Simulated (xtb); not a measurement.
**GFN1-xTB run of C2H6Ni (SMILES [CH3][Ni][CH3])**

What is the energy change on altering one bond length of C2H6Ni at GFN1-xTB? 

The results are computed with xtb 6.7.1.

## Step 1: The structure to begin with

C2H6Ni: 9 atoms, total charge 0, spin state triplet. SMILES: `[CH3][Ni][CH3]`. Geometry: a GFN2-xTB relaxation, a rough one for these elements and not checked as a minimum.

Bond lengths: Ni1–C2 1.968 Å, Ni1–C6 1.964 Å, C2–H3 1.095 Å, C2–H4 1.103 Å, C2–H5 1.102 Å, C6–H7 1.097 Å, C6–H8 1.109 Å, C6–H9 1.096 Å. Some angles: C2–Ni1–C6 152.0°, Ni1–C2–H3 114.2°, Ni1–C2–H4 105.1°, Ni1–C2–H5 105.8°, Ni1–C6–H7 112.4°, Ni1–C6–H8 99.8°, Ni1–C6–H9 112.4°, H3–C2–H4 110.3°, H3–C2–H5 110.3°, H4–C2–H5 111.0°.

## Step 2: Energy and forces at GFN1-xTB

Input file .CHRG:

```
0
```

Input file .UHF:

```
2
```

Input file start.xyz:

```xyz
9

Ni     0.21024000    -0.39669000    -0.00656000
C     -0.01151000     0.00013000     1.90860000
H     -0.48008000     0.96838000     2.11494000
H      1.00850000    -0.02842000     2.32723000
H     -0.62822000    -0.81786000     2.31526000
C     -0.01413000     0.04500000    -1.90706000
H     -1.06925000     0.10239000    -2.20100000
H      0.47366000    -0.83913000    -2.36492000
H      0.51080000     0.96619000    -2.18649000
```

Command:

```bash
$ xtb start.xyz --grad --json --gfn 1 -P 1 > out.txt
```

What it wrote, shortened:

```text
* xtb version 6.7.1
[...]
          :  # basis functions                  30          :
[...]
          :  # electrons                        24          :
[...]
          :  Hamiltonian                  GFN1-xTB          :
[...]
          :  net charge                          0          :
          :  unpaired electrons                  2          :
[...]
   *** convergence criteria satisfied after 11 iterations ***
[...]
         ::                     SUMMARY                     ::
         :::::::::::::::::::::::::::::::::::::::::::::::::::::
         :: total energy             -11.441252757996 Eh    ::
         :: gradient norm              0.032832800650 Eh/a0 ::
         :: HOMO-LUMO gap              5.921177498512 eV    ::
         ::.................................................::
         :: SCC energy               -11.534887727090 Eh    ::
         :: -> electrostatic           0.002061334077 Eh    ::
         :: repulsion energy           0.095575294733 Eh    ::
         :: dispersion energy         -0.001940325638 Eh    ::
         :: halogen bond corr.         0.000000000000 Eh    ::
         :: add. restraining           0.000000000000 Eh    ::
         :: total charge               0.000000000588 e     ::
         :::::::::::::::::::::::::::::::::::::::::::::::::::::
[...]
        13        1.0000           -0.3828822             -10.4188 (HOMO)
        14                         -0.1652829              -4.4976 (LUMO)
[...]
     #   Z sym  total        # sym  WBO       # sym  WBO       # sym  WBO
 ---------------------------------------------------------------------------
     1  28 Ni   2.105 --     2 C    0.924     6 C    0.922
     2   6 C    3.874 --     3 H    0.966     5 H    0.955     4 H    0.953
                             1 Ni   0.924
     3   1 H    1.004 --     2 C    0.966
     4   1 H    1.005 --     2 C    0.953
     5   1 H    1.005 --     2 C    0.955
     6   6 C    3.869 --     9 H    0.964     7 H    0.964     8 H    0.943
                             1 Ni   0.922
     7   1 H    1.004 --     6 C    0.964
     8   1 H    1.007 --     6 C    0.943
     9   1 H    1.004 --     6 C    0.964
 ---------------------------------------------------------------------------
[...]
          | TOTAL ENERGY              -11.441252757996 Eh   |
          | GRADIENT NORM               0.032832800650 Eh/α |
          | HOMO-LUMO GAP               5.921177498512 eV   |
           -------------------------------------------------
[...]
```

Standard error:

```text
normal termination of xtb
```

It took 0.033 s on 1 thread of Intel Xeon 6975P-C (Granite Rapids), shared host.

## Step 3: The distorted shape, same level

Input file xcontrol:

```
$chrg 0
$spin 2
$end
```

Input file coord:

```
$coord angs
    -0.6057680    -0.3738500    -0.3414640  Ni
    -0.8275180     0.0229700     1.5736960  C
    -1.2960880     0.9912200     1.7800360  H
     1.0085000    -0.0284200     2.3272300  H
    -1.4442280    -0.7950200     1.9803560  H
    -0.8301380     0.0678400    -2.2419640  C
    -1.8852580     0.1252300    -2.5359040  H
    -0.3423480    -0.8162900    -2.6998240  H
    -0.3052080     0.9890300    -2.5213940  H
$end
```

Command:

```bash
$ xtb --input xcontrol --grad --gfn1 --json -- coord | tee out.txt
```

What it wrote, shortened:

```text
* xtb version 6.7.1
[...]
[WARNING] Please study the warnings concerning your input carefully
-1- prog_main_parseArguments: The use of '--gfn1' is discouraged, please use '--gfn 1' next time
########################################################################
[...]
          :  # basis functions                  30          :
[...]
          :  # electrons                        24          :
[...]
          :  Hamiltonian                  GFN1-xTB          :
[...]
          :  net charge                          0          :
          :  unpaired electrons                  2          :
[...]
   *** convergence criteria satisfied after 12 iterations ***
[...]
         ::                     SUMMARY                     ::
         :::::::::::::::::::::::::::::::::::::::::::::::::::::
         :: total energy             -11.318688594915 Eh    ::
         :: gradient norm              0.086314248817 Eh/a0 ::
         :: HOMO-LUMO gap              2.220017287074 eV    ::
         ::.................................................::
         :: SCC energy               -11.397125033274 Eh    ::
         :: -> electrostatic           0.001676895684 Eh    ::
         :: repulsion energy           0.080596963805 Eh    ::
         :: dispersion energy         -0.002160525445 Eh    ::
         :: halogen bond corr.         0.000000000000 Eh    ::
         :: add. restraining           0.000000000000 Eh    ::
         :: total charge               0.000000000069 e     ::
         :::::::::::::::::::::::::::::::::::::::::::::::::::::
[...]
        13        1.0000           -0.3867586             -10.5242 (HOMO)
        14                         -0.3051744              -8.3042 (LUMO)
[...]
          | TOTAL ENERGY              -11.318688594915 Eh   |
          | GRADIENT NORM               0.086314248817 Eh/α |
          | HOMO-LUMO GAP               2.220017287074 eV   |
           -------------------------------------------------
[...]
```

Standard error:

```text
normal termination of xtb
```

Wall time 0.03 s (1 thread of Intel Xeon 6975P-C (Granite Rapids), shared host).

## Step 4: What came out

At GFN1-xTB:

```
                                                         quantity         value
                                        first shape: total energy  -11.44125 Eh
                                       first shape: dipole moment        1.35 D
                         first shape: HOMO energy (partly filled)     -10.42 eV
                                         first shape: LUMO energy      -4.50 eV
                                   first shape: dispersion energy  -5.09 kJ/mol
                            first shape: largest force on an atom    0.831 eV/Å
                                    distorted shape: total energy  -11.31869 Eh
                                   distorted shape: dipole moment        1.18 D
                     distorted shape: HOMO energy (partly filled)     -10.52 eV
                                     distorted shape: LUMO energy      -8.30 eV
                               distorted shape: dispersion energy  -5.67 kJ/mol
                        distorted shape: largest force on an atom    3.460 eV/Å
energy change with the C2–H4 bond stretched from 1.103 to 1.985 Å      3.335 eV
```

With the C2–H4 bond stretched from 1.103 to 1.985 Å the energy rises by 3.34 eV (322 kJ/mol). The first shape isn't relaxed at this level, so the change isn't measured from a minimum. The largest force (first shape) is 0.83 eV/Å: the shape isn't a stationary point for this species at this level. Mulliken charges (first shape) run from -0.20 on C2 to +0.15 on Ni1. Mulliken charges (distorted shape) run from -0.20 on C6 to +0.13 on Ni1.
